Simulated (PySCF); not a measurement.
# C₈H₁₄CoN₂O₄ (quartet): open-shell or spin-flip excitations

Aim: compute the open-shell or spin-flip excitations of C₈H₁₄CoN₂O₄ (quartet) (`C1=C[O][Co]23(<-[NH2]CC[NH2]->2)([O]C=CC=[O]->3)<-[O]=C1`).

Programs: PySCF 2.14.0, with routines of our own; each step states its level. All values are computed. Atoms count from 0.

## 1. The system as given

29 atoms, charge 0, multiplicity 4; geometry from: GFN2-xTB.

## 2. Open-shell or spin-flip excitations: unrestricted TDA PBE0/def2-SVP Co:def2-TZVP

The job: settings as JSON, then the geometry in Å.

```
{"job": {"kind": "uabs", "xc": "PBE0", "basis": {"default": "def2-SVP", "Co": "def2-TZVP"}, "nstates": 15, "tda": true, "pol": false}, "charge": 0, "multiplicity": 4}
Co    -0.079240    -0.001350    -0.081050
N      0.219640    -0.246680     2.154680
C      1.633520    -0.461870     2.433700
C      2.453960     0.514540     1.588540
N      2.157320     0.277460     0.181760
H     -0.109980     0.609800     2.588120
H     -0.347590    -1.020590     2.479330
H      1.880200    -0.330530     3.497770
H      1.881150    -1.482930     2.136390
H      2.146950     1.534820     1.827460
H      3.523120     0.400120     1.821290
H      2.598120    -0.576900    -0.143610
H      2.462420     1.048650    -0.399850
O     -2.134250    -0.036340     0.039070
C     -2.855380     0.894140    -0.388810
C     -2.499730     2.231560    -0.558630
C     -1.203420     2.685420    -0.322920
O     -0.240000     2.031280     0.140950
H     -3.888680     0.624650    -0.667440
H     -3.233180     2.921680    -0.941960
H     -1.006620     3.743420    -0.568870
O      0.164590    -2.032890    -0.217950
C     -0.310250    -2.704740    -1.163660
C     -0.572860    -2.271170    -2.461810
C     -0.422300    -0.937230    -2.838390
O      0.008680     0.007040    -2.137180
H     -0.542860    -3.762000    -0.947800
H     -0.962310    -2.974850    -3.178850
H     -0.721020    -0.684480    -3.870300
```

With the program's defaults for keys left out, this is: unrestricted TDA PBE0/def2-SVP Co:def2-TZVP, vertical, gas phase, core orbitals frozen in the response.

Started as:

```
$ OMP_NUM_THREADS=4 python excited_run.py task.json out
```

The driver reads the jobs from task.json and runs them one after another.

What it wrote:

```text
coarse grid: 114568 points
cycle   1  E = -2083.8096346260  dE =  2.180e+01  |g| = 5.379e+00  |ddm| = 6.692e+00
cycle   2  E = -1894.2545513220  dE =  1.896e+02  |g| = 2.250e+01  |ddm| = 2.007e+01
cycle   3  E = -1987.8940315920  dE = -9.364e+01  |g| = 1.874e+01  |ddm| = 1.400e+01
cycle   4  E = -2013.0643458072  dE = -2.517e+01  |g| = 1.709e+01  |ddm| = 2.842e+00
cycle   5  E = -2036.0683344382  dE = -2.300e+01  |g| = 1.534e+01  |ddm| = 2.389e+00
cycle   6  E = -2050.2620881162  dE = -1.419e+01  |g| = 1.357e+01  |ddm| = 2.037e+00
cycle   7  E = -2061.1087690695  dE = -1.085e+01  |g| = 1.226e+01  |ddm| = 2.967e+00
cycle   8  E = -2067.7794445102  dE = -6.671e+00  |g| = 1.126e+01  |ddm| = 3.568e+00
cycle   9  E = -2072.1760546065  dE = -4.397e+00  |g| = 1.062e+01  |ddm| = 4.008e+00
cycle  10  E = -1806.9384326875  dE =  2.652e+02  |g| = 1.447e+01  |ddm| = 6.981e+01
cycle  11  E = -1969.8324894257  dE = -1.629e+02  |g| = 1.188e+01  |ddm| = 7.396e+01
...
cycle  48  E = -2104.9985057860  dE = -6.071e-08  |g| = 8.027e-05  |ddm| = 8.068e-04
cycle  49  E = -2104.9985059223  dE = -1.363e-07  |g| = 5.935e-05  |ddm| = 1.452e-03
cycle  50  E = -2104.9985059831  dE = -6.084e-08  |g| = 4.877e-05  |ddm| = 8.375e-04
cycle  51  E = -2104.9985060340  dE = -5.093e-08  |g| = 4.008e-05  |ddm| = 9.597e-04
cycle  52  E = -2104.9985060501  dE = -1.603e-08  |g| = 2.928e-05  |ddm| = 4.326e-04
cycle  53  E = -2104.9985060612  dE = -1.109e-08  |g| = 2.180e-05  |ddm| = 3.840e-04
cycle  54  E = -2104.9985060649  dE = -3.697e-09  |g| = 1.877e-05  |ddm| = 1.666e-04
cycle  55  E = -2104.9985060669  dE = -2.016e-09  |g| = 1.676e-05  |ddm| = 1.217e-04
cycle  56  E = -2104.9985060679  dE = -1.021e-09  |g| = 1.284e-05  |ddm| = 5.832e-05
cycle  57  E = -2104.9985060688  dE = -9.086e-10  |g| = 1.193e-05  |ddm| = 6.653e-05
converged SCF energy = -2104.9985060688

<S^2> of the reference = 3.7590 (exact 3.7500)

Excitations
state   eV       nm        f      <S^2>   main configurations
  1   0.5977   2074.4   0.00000   3.760   H-1b->L+2b 0.47, H-3b->L+2b 0.25, H-5b->L+2b 0.12  MC
  2   0.6222   1992.7   0.00000   3.760   Hb->L+2b 0.40, H-2b->L+2b 0.38, H-4b->L+2b 0.09  MC
  3   1.4669    845.2   0.00000   3.763   H-1b->L+3b 0.19, Hb->L+5b 0.17, H-2b->L+5b 0.17, H-3b->L+3b 0.10  MC
  4   1.7929    691.5   0.00001   3.765   H-1b->L+3b 0.26, H-3b->L+3b 0.15, Hb->L+5b 0.11, H-2b->L+5b 0.10  MC
  5   1.9912    622.7   0.00004   3.765   Hb->L+3b 0.23, H-2b->L+3b 0.22, H-1b->L+5b 0.12  MC
  6   2.3483    528.0   0.00001   3.783   H-1b->L+5b 0.22, H-1b->Lb 0.13, Hb->L+3b 0.12, H-3b->L+5b 0.12  MC
  7   3.1301    396.1   0.00004   5.634   H-1a->La 0.19, Hb->Lb 0.18, H-2a->L+1a 0.16, H-2b->Lb 0.12  LC
  8   3.1367    395.3   0.00001   5.642   H-1a->L+1a 0.19, H-2a->La 0.16, Hb->L+1b 0.15, H-3b->Lb 0.14  LC
  9   3.5329    350.9   0.00114   5.097   Ha->L+1a 0.42, H-3a->La 0.15, H-1a->La 0.11, H-2a->L+1a 0.08  LC
 10   3.5367    350.6   0.00073   5.055   Ha->La 0.43, H-3a->L+1a 0.14, H-1a->L+1a 0.12, H-2a->La 0.09  LC
 11   3.9296    315.5   0.00011   4.186   H-4b->Lb 0.18, Hb->Lb 0.15, H-1b->L+1b 0.15, H-2b->Lb 0.13  LC
 12   3.9426    314.5   0.00005   4.238   Hb->L+1b 0.17, H-5b->Lb 0.15, H-4b->L+1b 0.14, H-2b->L+1b 0.14  LC
 13   4.2323    292.9   0.00026   4.925   Hb->L+1b 0.15, H-2b->L+1b 0.12, H-3b->Lb 0.09  MLCT
 14   4.2326    292.9   0.00036   4.928   H-1b->L+1b 0.11, Hb->Lb 0.11, H-2b->Lb 0.10, H-3b->L+1b 0.10  MLCT
 15   4.3696    283.7   0.00402   4.125   H-1a->La 0.34, H-3a->La 0.17, H-2a->L+1a 0.15, Ha->L+1a 0.13  LLCT
```

It took 9 min on 4 threads of Arm Neoverse V1, shared host; peak memory 2.2 GiB.

Key values:

| quantity | value |
| --- | --- |
| ⟨S²⟩ | 3.759 |

Löwdin spin populations:

Co0 2.72; N1 0.03; C2 0.00; C3 0.00; N4 0.03; H5 0.00; H6 0.00; H7 0.00; H8 0.00; H9 0.00; H10 0.00; H11 0.00; H12 0.00; O13 0.04; C14 0.00; C15 0.01; C16 0.00; O17 0.04; H18 0.00; H19 0.00; H20 0.00; O21 0.04; C22 0.00; C23 0.01; C24 0.00; O25 0.04; H26 0.00; H27 0.00; H28 0.00

The fields below are evaluated on a grid from the run's orbitals.

ELF in a plane through or near 6 of the atoms.

Values, 10 rows by 14 columns:
```
0.00 0.00 0.00 0.00 0.00 0.00 0.00 0.00 0.00 0.00 0.00 0.00 0.00 0.00
0.00 0.00 0.00 0.00 0.00 0.30 0.58 0.01 0.00 0.00 0.00 0.00 0.00 0.00
0.00 0.00 0.00 0.04 0.02 0.97 0.99 0.01 0.00 0.00 0.00 0.00 0.00 0.00
0.00 0.00 0.00 0.14 0.32 0.45 0.53 0.88 0.38 0.29 0.94 0.05 0.00 0.00
0.00 0.00 0.00 0.00 0.00 0.01 0.13 0.22 0.02 0.44 0.92 0.10 0.03 0.00
0.00 0.00 0.01 0.05 0.24 0.72 0.64 0.14 0.79 0.76 0.71 1.00 0.89 0.00
0.00 0.00 0.54 0.99 0.42 0.64 0.27 0.01 0.82 0.96 0.02 0.17 0.02 0.00
0.00 0.00 0.00 0.01 0.21 0.61 0.13 0.00 0.00 0.02 0.00 0.00 0.00 0.00
0.00 0.00 0.00 0.06 0.10 0.26 0.03 0.00 0.00 0.00 0.00 0.00 0.00 0.00
0.00 0.00 0.00 0.00 0.00 0.00 0.00 0.00 0.00 0.00 0.00 0.00 0.00 0.00
```
The map spans 12.8 Å across and 12.2 Å up, centred on the molecule. Atoms in the plane (x, y in Å): N1 (1.7, -0.4), H5 (1.7, -1.4), H7 (3.8, -0.2), O13 (-1.5, -0.7), C14 (-2.3, -1.6), H26 (-1.1, 3.5).

On the surface of density 0.002 e/bohr³ the electrostatic potential runs from -1.88 V near O13 to 1.62 V near H5.

The spin density lies nearest to Co0 87 %.

## 3. Open-shell or spin-flip excitations: unrestricted TDA LDA/def2-SVP Co:def2-TZVP in dichloromethane

The job, as its differences from that of step 2:

```diff
@@ -1,2 +1,2 @@
-{"job": {"kind": "uabs", "xc": "PBE0", "basis": {"default": "def2-SVP", "Co": "def2-TZVP"}, "nstates": 15, "tda": true, "pol": false}, "charge": 0, "multiplicity": 4}
+{"job": {"kind": "uabs", "xc": "LDA", "basis": {"default": "def2-SVP", "Co": "def2-TZVP"}, "nstates": 10, "tda": true, "solvent": "dichloromethane"}, "charge": 0, "multiplicity": 4}
 Co    -0.079240    -0.001350    -0.081050
```

Level: unrestricted TDA LDA/def2-SVP Co:def2-TZVP, vertical, IEF-PCM dichloromethane (non-equilibrium linear response), core orbitals frozen in the response.

What it wrote:

```text
coarse grid: 114568 points
cycle   1  E = -2076.1593408622  dE =  2.186e+01  |g| = 5.533e+00  |ddm| = 6.659e+00
cycle   2  E = -1895.2637463041  dE =  1.809e+02  |g| = 2.299e+01  |ddm| = 2.158e+01
cycle   3  E = -1976.2813807743  dE = -8.102e+01  |g| = 1.878e+01  |ddm| = 1.525e+01
cycle   4  E = -2000.0215052578  dE = -2.374e+01  |g| = 1.752e+01  |ddm| = 3.079e+00
cycle   5  E = -2018.5076747014  dE = -1.849e+01  |g| = 1.630e+01  |ddm| = 2.298e+00
cycle   6  E = -2031.7880659809  dE = -1.328e+01  |g| = 1.504e+01  |ddm| = 1.903e+00
cycle   7  E = -2043.8198511785  dE = -1.203e+01  |g| = 1.386e+01  |ddm| = 2.407e+00
cycle   8  E = -2053.7197761432  dE = -9.900e+00  |g| = 1.246e+01  |ddm| = 3.091e+00
cycle   9  E = -2060.1690304448  dE = -6.449e+00  |g| = 1.156e+01  |ddm| = 3.169e+00
cycle  10  E = -1890.4686752104  dE =  1.697e+02  |g| = 1.199e+01  |ddm| = 3.137e+01
cycle  11  E = -1964.9951324562  dE = -7.453e+01  |g| = 1.566e+01  |ddm| = 3.324e+01
...
cycle  53  E = -2097.6495822409  dE = -2.740e-05  |g| = 6.283e-03  |ddm| = 1.645e-02
cycle  54  E = -2097.6495888369  dE = -6.596e-06  |g| = 5.835e-03  |ddm| = 1.452e-02
cycle  55  E = -2097.6495975273  dE = -8.690e-06  |g| = 2.443e-03  |ddm| = 9.959e-03
cycle  56  E = -2097.6495993516  dE = -1.824e-06  |g| = 8.652e-04  |ddm| = 3.502e-03
cycle  57  E = -2097.6495996278  dE = -2.762e-07  |g| = 3.627e-04  |ddm| = 1.306e-03
cycle  58  E = -2097.6495996342  dE = -6.418e-09  |g| = 3.438e-04  |ddm| = 7.595e-04
cycle  59  E = -2097.6495996741  dE = -3.988e-08  |g| = 1.425e-04  |ddm| = 4.426e-04
cycle  60  E = -2097.6495996789  dE = -4.815e-09  |g| = 1.070e-04  |ddm| = 6.427e-04
cycle  61  E = -2097.6495996837  dE = -4.765e-09  |g| = 3.448e-05  |ddm| = 2.722e-04
cycle  62  E = -2097.6495996840  dE = -2.801e-10  |g| = 2.406e-05  |ddm| = 7.154e-05
converged SCF energy = -2097.6495996840

Static polarisability (au): isotropic 212.871, principal 156.943 227.406 254.263

<S^2> of the reference = 3.7794 (exact 3.7500)

Excitations
state   eV       nm        f      <S^2>   main configurations
  1   0.2910   4260.6   0.00001   3.776   Hb->Lb 0.99  MC
  2   0.4133   2999.9   0.00002   3.766   H-1b->Lb 0.98  MC
  3   1.1904   1041.5   0.00034   3.992   Hb->L+1b 0.93  MLCT
  4   1.4276    868.5   0.00017   4.151   Hb->L+2b 0.95  MLCT
  5   1.5104    820.9   0.00481   3.976   H-1b->L+2b 0.90  MC
  6   1.5305    810.1   0.00056   4.045   H-1b->L+1b 0.92  MLCT
  7   1.9562    633.8   0.00005   4.425   Hb->L+3b 0.90  MLCT
  8   2.0246    612.4   0.00005   4.382   H-1b->L+3b 0.72, H-2b->Lb 0.26  MLCT
  9   2.0656    600.2   0.00602   3.947   H-2b->Lb 0.48, Ha->La 0.36, H-1b->L+3b 0.12  LMCT
 10   2.1122    587.0   0.00093   4.517   Hb->L+4b 0.84, Ha->La 0.10  MLCT
```

It took 2.7 min on 4 threads of Arm Neoverse V1, shared host; peak memory 2.4 GiB.

Key values:

| quantity | value |
| --- | --- |
| ⟨S²⟩ | 3.779 |

## 4. Summary of results

```
                                                                                                                     quantity                        value
                  lowest and brightest state of nearly pure spin, of 15 (step 2, unrestricted TDA PBE0/def2-SVP Co:def2-TZVP)  0.60 eV; 1.99 eV, f = 0.000
                                                                                        surface potential, least and greatest           -1.88 V and 1.62 V
lowest and brightest state of nearly pure spin, of 10 (step 3, unrestricted TDA LDA/def2-SVP Co:def2-TZVP in dichloromethane)  0.29 eV; 0.41 eV, f = 0.000
```

States whose ⟨S²⟩ lies well above the reference's are mixtures of spin states, an artefact of the unrestricted response, and are left out of the summary. The lowest state of nearly pure spin runs from 0.29 to 0.60 eV over the runs. The geometry comes from tight binding, which is rough for metal atoms, and these values hang on it.
